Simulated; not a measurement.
**MgRh (Pm-3m): test of the smearing width, by script**

How much does the smearing width move the energy of MgRh (Pm-3m)? Aim: a test of the smearing width, for MgRh (Pm-3m), run from a script.

All numbers are computed with an electronic-structure code, driven from Python. Level of theory: DFT PBE, plane waves, PAW.

## Step 1: The system

The structure is cubic, space group Pm-3m (No. 221). Conventional cell: a = 3.099 Å, b = 3.099 Å, c = 3.099 Å, α = 90.00°, β = 90.00°, γ = 90.00°. Around Mg (site symmetry m-3m) lie 8 Rh at 2.68 Å. Rh (site symmetry m-3m) is surrounded by 8 Mg at 2.68 Å.

The script reads mgrh.vasp:

```text
MgRh
1.0
   3.09920000    0.00000000    0.00000000
   0.00000000    3.09920000    0.00000000
   0.00000000    0.00000000    3.09920000
Mg Rh
1 1
Direct
   0.00000000    0.00000000    0.00000000
   0.50000000    0.50000000    0.50000000
```

## Step 2: Script

mgrh_smear.py reads:

```python
"""Smearing width test for MgRh."""

import dft as az
from ase.io import read

atoms = read("mgrh.vasp", format="vasp")
system = az.Crystal.from_ase(atoms)

calculation = (
    system.calculation()
    .functional("pbe")
    .kpoints(7, 7, 7)
    .forces()
    .stress()
)

rows = []
for value in [0.5, 0.3, 0.2, 0.1]:
    data = calculation.occupations("fermi_dirac", width=value).run().report
    rows.append((value, data["free_energy_ev"] / len(data["lattice"]["sites"]), data["n_iterations"], sum(data["stress_gpa"][i][i] for i in range(3)) / 3, max(abs(f) for row in data["forces_ev_ang"] for f in row), data["n_kpoints"]))

print("  width (eV)   F/atom (eV)    iterations       P (GPa)  max force (eV/A)      k-points")
for row in rows:
    print(f"{str(row[0]):>12s}  {row[1]:12.5f}  {row[2]:12d}  {row[3]:12.3f}  {row[4]:16.4f}  {row[5]:12d}")

# the last row is the reference
for row in rows[:-1]:
    shift = 1000 * (row[1] - rows[-1][1])
    print(f"{row[0]}: {shift:+.2f} meV/atom" + ("  (within 5 meV)" if abs(shift) < 5 else ""))
```

## Step 3: The run

Launch:

```sh
python mgrh_smear.py
```

Output:

```text
DeckWarning: basis.ecutwfc = 420 eV, auto-derived from the records' recommended cutoffs: set by Mg (normal level)
  width (eV)   F/atom (eV)    iterations       P (GPa)  max force (eV/A)      k-points
         0.5   -4164.05394             6         6.307            0.0000            20
         0.3   -4163.87804             6         4.145            0.0000            20
         0.2   -4163.82062             6         3.379            0.0000            20
         0.1   -4163.78595             6         2.890            0.0000            20
0.5: -267.99 meV/atom
0.3: -92.09 meV/atom
0.2: -34.67 meV/atom
```

(Warnings from the package without file and line.)

It took 4.9 s on 1 thread, shared host.

Lines on the test bed's own set-up are left out of the output.

## Step 4: Run by run

One row for each of the 4 runs:

```csv
run,width (eV),energy from run 4 (meV/atom),the same at zero width (meV/atom),pressure (GPa),SCF cycles,CPU time (s)
1,0.5,-267.99,-11.02,6.31,6,0.96
2,0.3,-92.09,-1.67,4.15,6,0.74
3,0.2,-34.67,-0.13,3.38,6,0.79
4,0.1,0.00,0.00,2.89,6,0.71
```

Energies are free energies F = E - TS of the smeared occupations. 

## Step 5: Results

```
                              quantity            value
                         runs compared                4
       last run but one, from the last  -34.67 meV/atom
within 5 meV/atom of the last run from   no earlier run
```

**Reading.** Going from 0.1 to 0.5 eV changes F by -268.0 meV an atom. With this scheme F falls roughly as the square of the width; the report's estimate for zero width (energy_sigma0_ev) moves by only -11.0 meV. The pressure moves from 2.89 to 6.31 GPa. No spin polarisation was allowed. The mesh is modest for a metal, so energies can be off by several to tens of meV an atom and pressures by half a GPa or more; differences at equal mesh fare better. A Fermi-Dirac width this large means warm electrons, whose thermal share enters the free energy. Forces vanish by symmetry here and test nothing. The narrowest width needs the finest mesh, so the last row is no converged reference. Pressure is positive in compression.
